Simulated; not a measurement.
**One shape, several levels: BeH2 (SMILES [H][Be][H])**

Wanted: a comparison of 6 runs (HF/cc-pVDZ, UHF/cc-pVDZ, UPBE0/3-21G, wB97M-V/3-21G, UPBE/cc-pVDZ, UCCSD(T)/3-21G) of BeH2. 

Program for the calculation: unnamed code.

51 further runs of the same task are left out: 51 set aside as unsound or not needed.

## (1) The structure to begin with

BeH2 has 3 atoms, charge 0, and is taken as a singlet. As SMILES, `[H][Be][H]`. The H3–Be1 distance was set to 1.599 Å, away from the relaxed value.

Bond lengths: Be1–H2 1.279 Å.

## (2) The energy at HF/cc-pVDZ (run 1)

input.yaml

```yaml
crystal:
  periodic: [false, false, false]
  atoms:
    - {symbol: Be, position_ang: [-0.005807, -0.006412, 0.319732]}
    - {symbol: H, position_ang: [-0.023147, -0.028702, 1.598882]}
    - {symbol: H, position_ang: [0.019030, 0.023250, -1.279100]}
basis:
  gaussian:
    orbitals: cc-pVDZ
total_charge: 0
hamiltonian:
  xc: hf
accuracy: high
```

Command:

```sh
dft run input.yaml --threads 1 --pin off --max-ram 2610MiB --events-out events.jsonl --progress --plain --runs-dir runs
```

What it wrote:

```text
Warning: RAYON_NUM_THREADS=1 ignored (pool sized by the plan → 1); use --threads N
Functional definition: HF
  name "HF"
  exchange = exact_x
  correlation = 0
436 factors; integrals over basis functions are off by at most 3.1e-9 eV
mean field evaluation 1: about -428.1168 eV, gradient 8.0e0 eV
mean field evaluation 2: about -428.1489 eV, gradient 8.2e0 eV
mean field evaluation 4: about -428.6344 eV, gradient 1.8e-1 eV
mean field evaluation 8: about -428.6344 eV, gradient 3.0e-4 eV
mean field -428.63439792 eV, -15.7520235846 hartree, gradient 7.4e-9 eV, S^2 0.000000; 0 other end points of the search recorded, 0 dependent functions left out
reference -428.63439792 eV, -15.7520235846 hartree; 3, 3 occupied and 21, 21 virtual orbitals, 436 factors
Total energy: -428.63439792 eV, -15.7520235846 hartree
```

Wall time 0.12 s (1 thread of Arm Neoverse V1, shared host).

## (3) A single-point energy at UHF/cc-pVDZ (run 2)

molecule.yaml

```yaml
crystal:
  periodic: [false, false, false]
  atoms:
    - {symbol: Be, position_ang: [-0.005807, -0.006412, 0.319732]}
    - {symbol: H, position_ang: [-0.023147, -0.028702, 1.598882]}
    - {symbol: H, position_ang: [0.019030, 0.023250, -1.279100]}
basis:
  gaussian:
    orbitals: cc-pVDZ
magnetization:
  spin_polarized: true
hamiltonian:
  xc: hf
accuracy: high
```

Command:

```sh
dft run molecule.yaml --threads 1 --pin off --max-ram 2610MiB --events-out events.jsonl --progress --plain --runs-dir runs
```

What it wrote:

```text
Warning: RAYON_NUM_THREADS=1 ignored (pool sized by the plan → 1); use --threads N
[... 4 set-up lines as earlier in the session ...]
436 factors; integrals over basis functions are off by at most 3.1e-9 eV
mean field evaluation 1: about -428.1168 eV, gradient 5.7e0 eV
mean field evaluation 2: about -428.1489 eV, gradient 5.8e0 eV
mean field evaluation 4: about -428.6344 eV, gradient 1.3e-1 eV
mean field evaluation 8: about -428.6344 eV, gradient 2.7e-4 eV
mean field -428.63439792 eV, -15.7520235846 hartree, gradient 5.8e-9 eV, S^2 0.000000; 0 other end points of the search recorded, 0 dependent functions left out
reference -428.63439792 eV, -15.7520235846 hartree; 3, 3 occupied and 21, 21 virtual orbitals, 436 factors
Total energy: -428.63439792 eV, -15.7520235846 hartree
```

Run time: 0.14 s. Hardware: 1 thread of Arm Neoverse V1, shared host.

Runs 3 to 5 aren't shown in full; the table further down has their settings and results.

## (4) A single-point energy at UCCSD(T)/3-21G (run 6)

in.yaml

```yaml
basis:
  gaussian:
    orbitals: 3-21G.json
crystal:
  periodic: [false, false, false]
  atoms:
    - {symbol: Be, position_ang: [-0.005807, -0.006412, 0.319732]}
    - {symbol: H, position_ang: [-0.023147, -0.028702, 1.598882]}
    - {symbol: H, position_ang: [0.019030, 0.023250, -1.279100]}
magnetization:
  spin_polarized: true
  initial_magnetization: 0
scf:
  omitted_lower_state_checks: [cluster_reference, increment]
accuracy: high
correlation:
  method: ccsd_t
  frozen_orbitals: {Be: 0, H: 0}
```

The basis set 3-21G is read from a file made from the Basis Set Exchange's data (not shown).

Command:

```sh
dft run in.yaml --threads 1 --pin off --max-ram 2610MiB --events-out events.jsonl --progress --plain --runs-dir runs
```

What it wrote, cut to the lines that bear on the results:

```text
Warning: RAYON_NUM_THREADS=1 ignored (pool sized by the plan → 1); use --threads N
[... 2 set-up lines as earlier in the session ...]
[...]
242 factors; integrals over basis functions are off by at most 9.0e-9 eV
[...]
mean field -426.08029043 eV, -15.6581618658 hartree, gradient 1.6e-8 eV, S^2 0.000000; 0 other end points of the search recorded, 0 dependent functions left out
reference -426.08029043 eV, -15.6581618658 hartree; 3, 3 occupied and 10, 10 virtual orbitals, 242 factors
second order -0.81388924 eV of doubles, -0.00000000 eV of singles
cycle   1  -1.03276033 eV  change   -2.2e-1 eV  update   4.1e-2
[...]
cycle  17  -1.15438798 eV  change  -1.2e-11 eV  update  2.8e-10
perturbative correction -0.00892580 eV, -0.0003280170 hartree
Total energy: -427.24360421 eV, -15.7009128587 hartree
Checks for a lower state left out: cluster_reference, increment
```

Wall time 0.22 s (1 thread of Arm Neoverse V1, shared host).

## (5) Overview of the runs

```csv
run,level,frozen core orbitals,energy (Eh),wall time
1,HF/cc-pVDZ,–,-15.752024,0.12 s
2,UHF/cc-pVDZ,–,-15.752024,0.14 s
3,UPBE0/3-21G,–,-15.761204,0.59 s
4,wB97M-V/3-21G,–,-15.775822,4.2 s
5,UPBE/cc-pVDZ,–,-15.842904,0.87 s
6,UCCSD(T)/3-21G,0,-15.700913,0.22 s
```

## (6) Summary of results

| quantity | value |
| --- | --- |
| run 6: total energy | -15.70091 Eh |
| run 6: correlation energy | -42.8 mEh |
| run 6: (T) correction | -0.33 mEh |
| run 6: T1 diagnostic | 0.009 |

In words: Totals of different functionals can't be ranked against each other. All runs together took 6.2 s, the longest 4.2 s.
